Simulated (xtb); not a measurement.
# GFN1-xTB run of C2H5NOSi (SMILES C[SiH](O)C#N), part 2 of 2

xtb 6.7.1. The steps go on from the part before.

### 3 The triplet, same level

input.inp

```
$chrg 0
$spin 2
$end
```

mol.xyz

```xyz
10

C     -1.14377000    -0.88611000     0.06949000
Si     0.37629000     0.18971000     0.37977000
O      1.64675000    -0.69804000    -0.10411000
C      0.24619000     1.73828000    -0.67349000
N      0.16743000     2.69014000    -1.30583000
H     -2.05538000    -0.36897000     0.35294000
H     -1.22785000    -1.15907000    -0.97911000
H     -1.08812000    -1.80482000     0.64573000
H      0.53768000     0.66815000     1.75443000
H      2.54079000    -0.36927000    -0.13981000
```

Launch:

```console
$ xtb --json --gfn 1 --grad --input input.inp -- mol.xyz | tee mol.out
```

Log:

```text
* xtb version 6.7.1
   ID    Z sym.   atoms
    1    6 C      1, 4
    2   14 Si     2
    3    8 O      3
    4    7 N      5
    5    1 H      6-10

           -------------------------------------------------
          |                Calculation Setup                |
           -------------------------------------------------

          program call               : xtb --json --gfn 1 --grad --input input.inp -- mol.xyz
          coordinate file            : mol.xyz
          omp threads                :                     1

           -------------------------------------------------
          |                 G F N 1 - x T B                 |
           -------------------------------------------------

      * Hamiltonian:
        H0-scaling (s, p, d)           1.850000    2.250000    2.000000
        zeta-weighting                 0.000000
      * Dispersion:
        s8                             2.400000
        a1                             0.630000
        a2                             5.000000
        s9                             0.000000
      * Repulsion:
        kExp                           1.500000
        rExp                           1.000000
      * Coulomb:
        alpha                          2.000000
        third order                    atomic
        anisotropic                    false
      * Halogen bond correction:
        rad-scale                      1.300000
        damping                        0.440000

          ...................................................
          :                      SETUP                      :
          :.................................................:
          :  # basis functions                  36          :
          :  # atomic orbitals                  35          :
          :  # shells                           21          :
          :  # electrons                        28          :
          :  # halogen bonds                     0          :
          :  max. iterations                   250          :
          :  Hamiltonian                  GFN1-xTB          :
          :  restarted?                      false          :
          :  GBSA solvation                  false          :
          :  PC potential                    false          :
          :  electronic temp.          300.0000000     K    :
          :  accuracy                    1.0000000          :
          :  -> integral cutoff          0.2500000E+02      :
          :  -> integral neglect         0.1000000E-07      :
          :  -> SCF convergence          0.1000000E-05 Eh   :
          :  -> wf. convergence          0.2000000E-04 e    :
          :  Broyden damping             0.4000000          :
          :  net charge                          0          :
          :  unpaired electrons                  2          :
          ...................................................

 iter      E             dE          RMSdq      gap      omega  full diag
   1    -16.6972053 -0.166972E+02  0.817E+00    0.10       0.0  T
   2    -16.6286842  0.685211E-01  0.519E+00    0.05       1.0  T
   3    -16.3639236  0.264761E+00  0.487E+00    0.23       1.0  T
   4    -16.7220754 -0.358152E+00  0.141E+00    0.07       1.0  T
   5    -16.7296175 -0.754212E-02  0.108E+00    0.06       1.0  T
   6    -16.7408883 -0.112707E-01  0.369E-01    0.04       1.0  T
   7    -16.7421898 -0.130158E-02  0.995E-02    0.05       1.0  T
   8    -16.7421575  0.323027E-04  0.738E-02    0.05       1.0  T
   9    -16.7421856 -0.280495E-04  0.410E-02    0.04       1.0  T
  10    -16.7422170 -0.313833E-04  0.372E-03    0.04       8.5  T
  11    -16.7422162  0.755958E-06  0.617E-03    0.05       5.1  T
  12    -16.7422170 -0.821362E-06  0.454E-04    0.04      69.7  T
  13    -16.7422170 -0.361004E-08  0.185E-04    0.04     170.9  T
  14    -16.7422170 -0.330694E-09  0.679E-05    0.04     465.5  T

   *** convergence criteria satisfied after 14 iterations ***

         #    Occupation            Energy/Eh            Energy/eV
      -------------------------------------------------------------
         1        2.0000           -0.7787514             -21.1909
       ...           ...                  ...                  ...
         9        2.0000           -0.5174302             -14.0800
        10        2.0000           -0.5000014             -13.6057
        11        2.0000           -0.4777807             -13.0011
        12        2.0000           -0.4740170             -12.8987
        13        1.9969           -0.4466975             -12.1553
        14        1.0031           -0.4357323             -11.8569
        15        0.7048           -0.2427447              -6.6054 (HOMO)
        16        0.2952           -0.2410912              -6.5604 (LUMO)
        17                         -0.1487433              -4.0475
        18                         -0.1336034              -3.6355
        19                         -0.1151349              -3.1330
        20                         -0.1027947              -2.7972
       ...                                ...                  ...
        35                          1.4006573              38.1138
      -------------------------------------------------------------
                  HL-Gap            0.0016535 Eh            0.0450 eV
             Fermi-level           -0.3415664 Eh           -9.2945 eV

 transition dipole moment (au) for excitation:          14          15
     X       Y       Z
  -0.2187  -0.2682  -0.1135  total (au/Debye):    0.364   0.926
 dE (eV)             :    5.251
 oscillator strength :  0.24134E-01

 SCC (total)                   0 d,  0 h,  0 min,  0.015 sec
 SCC setup                      ...        0 min,  0.000 sec (  0.706%)
 Dispersion                     ...        0 min,  0.000 sec (  0.342%)
 classical contributions        ...        0 min,  0.000 sec (  0.072%)
 integral evaluation            ...        0 min,  0.002 sec ( 15.253%)
 iterations                     ...        0 min,  0.005 sec ( 32.144%)
 molecular gradient             ...        0 min,  0.005 sec ( 29.802%)
 printout                       ...        0 min,  0.003 sec ( 21.569%)

         :::::::::::::::::::::::::::::::::::::::::::::::::::::
         ::                     SUMMARY                     ::
         :::::::::::::::::::::::::::::::::::::::::::::::::::::
         :: total energy             -16.524366707962 Eh    ::
         :: gradient norm              0.213151402986 Eh/a0 ::
         :: HOMO-LUMO gap              0.044993831294 eV    ::
         ::.................................................::
         :: SCC energy               -16.742217036183 Eh    ::
         :: -> electrostatic           0.047675600689 Eh    ::
         :: repulsion energy           0.221089591092 Eh    ::
         :: dispersion energy         -0.003239262871 Eh    ::
         :: halogen bond corr.         0.000000000000 Eh    ::
         :: add. restraining           0.000000000000 Eh    ::
         :: total charge              -0.000000000000 e     ::
         :::::::::::::::::::::::::::::::::::::::::::::::::::::

           -------------------------------------------------
          |                Property Printout                |
           -------------------------------------------------

    * Orbital Energies and Occupations

         #    Occupation            Energy/Eh            Energy/eV
      -------------------------------------------------------------
         1        2.0000           -0.7787514             -21.1909
       ...           ...                  ...                  ...
         3        2.0000           -0.6473031             -17.6140
         4        2.0000           -0.6189433             -16.8423
         5        2.0000           -0.5878124             -15.9952
         6        2.0000           -0.5559952             -15.1294
         7        2.0000           -0.5375765             -14.6282
         8        2.0000           -0.5185049             -14.1092
         9        2.0000           -0.5174302             -14.0800
        10        2.0000           -0.5000014             -13.6057
        11        2.0000           -0.4777807             -13.0011
        12        2.0000           -0.4740170             -12.8987
        13        1.9969           -0.4466975             -12.1553
        14        1.0031           -0.4357323             -11.8569
        15        0.7048           -0.2427447              -6.6054 (HOMO)
        16        0.2952           -0.2410912              -6.5604 (LUMO)
        17                         -0.1487433              -4.0475
        18                         -0.1336034              -3.6355
        19                         -0.1151349              -3.1330
        20                         -0.1027947              -2.7972
        21                         -0.0586508              -1.5960
        22                         -0.0476419              -1.2964
        23                         -0.0422119              -1.1486
        24                          0.0118060               0.3213
        25                          0.1068669               2.9080
        26                          0.1453917               3.9563
       ...                                ...                  ...
        35                          1.4006573              38.1138
      -------------------------------------------------------------
                  HL-Gap            0.0016535 Eh            0.0450 eV
             Fermi-level           -0.3415664 Eh           -9.2945 eV

  Mulliken/CM5 charges         n(s)   n(p)   n(d)
     1     -0.13031 -0.24033   1.013  3.118  0.000
     2      0.36897  0.18816   1.132  1.535  0.964
     3     -0.50381 -0.68205   1.654  4.850  0.000
     4      0.10234  0.25779   1.109  2.789  0.000
     5     -0.29591 -0.41921   1.629  3.667  0.000
     6      0.04076  0.09603   0.959  0.000  0.000
     7      0.05307  0.10899   0.947  0.000  0.000
     8      0.05713  0.11304   0.943  0.000  0.000
     9     -0.05763  0.03106   1.058  0.000  0.000
    10      0.36541  0.54650   0.635  0.000  0.000

Wiberg/Mayer (AO) data.
largest (>0.10) Wiberg bond orders for each atom

 ---------------------------------------------------------------------------
     #   Z sym  total        # sym  WBO       # sym  WBO       # sym  WBO
 ---------------------------------------------------------------------------
     1   6      3.950 --     6      0.950     7      0.943     8      0.935
                             2      0.925
     2  14      4.531 --     3      1.376     4      0.990     1      0.925
                             9      0.906     5      0.173
     3   8      2.252 --     2      1.376    10      0.827
     4   6      3.490 --     5      2.408     2      0.990
     5   7      2.713 --     4      2.408     2      0.173
     6   1      1.007 --     1      0.950
     7   1      1.007 --     1      0.943
     8   1      0.996 --     1      0.935
     9   1      0.990 --     2      0.906
    10   1      0.869 --     3      0.827
 ---------------------------------------------------------------------------

Topologies differ in total number of bonds
Writing topology from bond orders to xtbtopo.mol

 dipole moment from electron density (au)
     X       Y       Z
   0.2689  -1.2740   0.8230  total (Debye):    3.915

           -------------------------------------------------
          | TOTAL ENERGY              -16.524366707962 Eh   |
          | GRADIENT NORM               0.213151402986 Eh/α |
          | HOMO-LUMO GAP               0.044993831294 eV   |
           -------------------------------------------------

------------------------------------------------------------------------
------------------------------------------------------------------------
 total:
 * wall-time:     0 d,  0 h,  0 min,  0.023 sec
 *  cpu-time:     0 d,  0 h,  0 min,  0.023 sec
 * ratio c/w:     1.000 speedup
 SCF:
 * wall-time:     0 d,  0 h,  0 min,  0.015 sec
 *  cpu-time:     0 d,  0 h,  0 min,  0.015 sec
 * ratio c/w:     1.000 speedup
```

Standard error:

```text
normal termination of xtb
```

It took 0.039 s on 1 thread of Arm Neoverse N1, shared host.

### 4 What came out

This closing draws on all 2 parts.

At GFN1-xTB:

| quantity | value |
| --- | --- |
| singlet: total energy | -16.71515 Eh |
| singlet: dipole moment | 3.21 D |
| singlet: HOMO energy | -12.00 eV |
| singlet: LUMO energy | -6.92 eV |
| singlet: HOMO–LUMO gap | 5.08 eV |
| singlet: dispersion energy | -8.50 kJ/mol |
| singlet: largest force on an atom | 1.507 eV/Å |
| triplet: total energy | -16.52437 Eh |
| triplet: dipole moment | 3.92 D |
| triplet: HOMO energy (partly filled) | -6.61 eV |
| triplet: LUMO energy | -6.56 eV |
| triplet: dispersion energy | -8.50 kJ/mol |
| triplet: largest force on an atom | 8.170 eV/Å |
| vertical energy of the triplet above the singlet | 5.191 eV |

In words: The method runs without spin polarisation, so open shells lack the exchange term that lowers high spin: such gaps come out too high and can have the wrong sign. The largest force (singlet) is 1.51 eV/Å: the shape isn't a stationary point for this species at this level. At this shape the triplet lies 5.19 eV (120 kcal/mol) above the singlet.
